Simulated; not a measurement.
**C2H6AlO: atomisation energy in Python**

How much energy holds C2H6AlO together? Aim: an atomisation energy, for C2H6AlO, run from a script.

Computed with the Python package of the program. Level of theory: B3LYP/cc-pVTZ.

**1. The structure**

Bond lengths: C1–O2 1.418 Å, O2–Al3 1.842 Å, Al3–C4 2.023 Å, C1–H5 1.056 Å, C1–H6 1.182 Å, C1–H7 1.109 Å, C4–H8 1.086 Å, C4–H9 1.071 Å, C4–H10 1.184 Å. Angles: C1–O2–Al3 107.8°, O2–C1–H5 113.7°, O2–C1–H6 104.8°, O2–C1–H7 112.5°, H5–C1–H6 107.0°, H5–C1–H7 113.4°, H6–C1–H7 104.4°, O2–Al3–C4 119.6°, Al3–C4–H8 111.2°, Al3–C4–H9 111.4°, Al3–C4–H10 105.9°, H8–C4–H9 113.0°, H8–C4–H10 109.4°, H9–C4–H10 105.5°.

The script holds or builds the structure itself.

**2. The script**

File tae_c2h6alo.py:

```python
'''Atomisation energy of C2H6AlO at the given geometry.'''

from collections import Counter

import dft as az


def single_point(molecule, charge=0, unpaired=0):
    calc = molecule.calculation().basis(gaussian='cc-pVTZ').functional('b3lyp')
    if charge:
        calc = calc.charge(charge)
    if unpaired:
        calc = calc.spin('collinear', total=unpaired)
    report = calc.run(threads=1).report
    if report['published_state_doubts']:
        print('  doubts:', report['published_state_doubts'])
    return report['free_energy_ev']

geometry_ang = [
    ('C', (0.0523, 1.7497, -0.6506)),
    ('O', (-1.0718, 0.8853, -0.6544)),
    ('Al', (-0.4535, -0.8394, -0.8412)),
    ('C', (0.1461, -1.8694, 0.7939)),
    ('H', (0.6913, 1.6103, 0.1789)),
    ('H', (-0.4027, 2.8372, -0.5578)),
    ('H', (0.586, 1.7561, -1.6223)),
    ('H', (0.9103, -1.3267, 1.3419)),
    ('H', (0.4411, -2.8671, 0.5408)),
    ('H', (-0.816, -1.9873, 1.4739)),
]
geometry = az.Crystal.molecule()
for symbol, xyz in geometry_ang:
    geometry = geometry.atom(symbol, xyz)

# unpaired electrons of the ground-state atoms
unpaired = {'C': 2, 'O': 2, 'Al': 1, 'H': 1}
counts = Counter(site.symbol for site in geometry.cartesian_sites)
atom_energy = {s: single_point(az.Crystal.molecule().atom(s, (0, 0, 0)), 0, unpaired[s]) for s in counts}
whole = single_point(geometry, 0, 1)
for s, e in atom_energy.items():
    print(f'{s:2s} x{counts[s]}  {e:14.5f} eV')
print(f'C2H6AlO: {whole:.5f} eV')
split = sum(counts[s] * e for s, e in atom_energy.items()) - whole
print(f'atomisation energy (no zero-point term): {96.485332 * split:.1f} kJ/mol, {split / sum(counts.values()):.3f} eV an atom')
```

**3. Running it**

Run with:

```console
$ python tae_c2h6alo.py
```

The program printed:

```text
C  x2     -1030.18427 eV
O  x1     -2043.35363 eV
Al x1     -6595.75456 eV
H  x6       -13.66437 eV
C2H6AlO: -10817.88264 eV
atomisation energy (no zero-point term): 3514.0 kJ/mol, 3.642 eV an atom
```

Wall time 14 s (1 thread of Arm Neoverse V1, shared host); peak memory 0.55 GiB.

**4. The runs side by side**

The 5 runs, in the order started:

| run | system | unpaired or total moment | energy (eV) | <S²> | SCF cycles | CPU time (s) |
| --- | --- | --- | --- | --- | --- | --- |
| 1 | C | 2 | -1030.1843 | 2.00 | 11 | 0.16 |
| 2 | O | 2 | -2043.3536 | 2.00 | 11 | 0.17 |
| 3 | Al | 1 | -6595.7546 | 0.75 | 23 | 0.54 |
| 4 | H | 1 | -13.6644 | 0.75 | 8 | 0.06 |
| 5 | C2H6AlO | 1 | -10817.8826 | 0.75 | 20 | 12 |

Totals carry meaning only in balanced differences at one level of theory.

**5. Outcome**

```
                         quantity          value
atomisation energy, no zero point  3514.0 kJ/mol
                    runs compared              5
```

In words: Zero-point motion and spin-orbit terms of the atoms are left out, and both would lower it. 3514.0 kJ/mol from the electronic energies, without the zero-point term. What to keep in mind:
- The geometry is a force-field or estimated start, not a minimum of this method, and the basis set is short of its limit. All parts are taken at fixed geometry, without zero-point energy.
- The species is open-shell (spin multiplicity 2).
- b3lyp holds the VWN-RPA fit, as in Gaussian; the form of ORCA and Turbomole is b3lyp5.
- For Al to Cl the sets with a tight d function, cc-pV(X+d)Z, are usual.
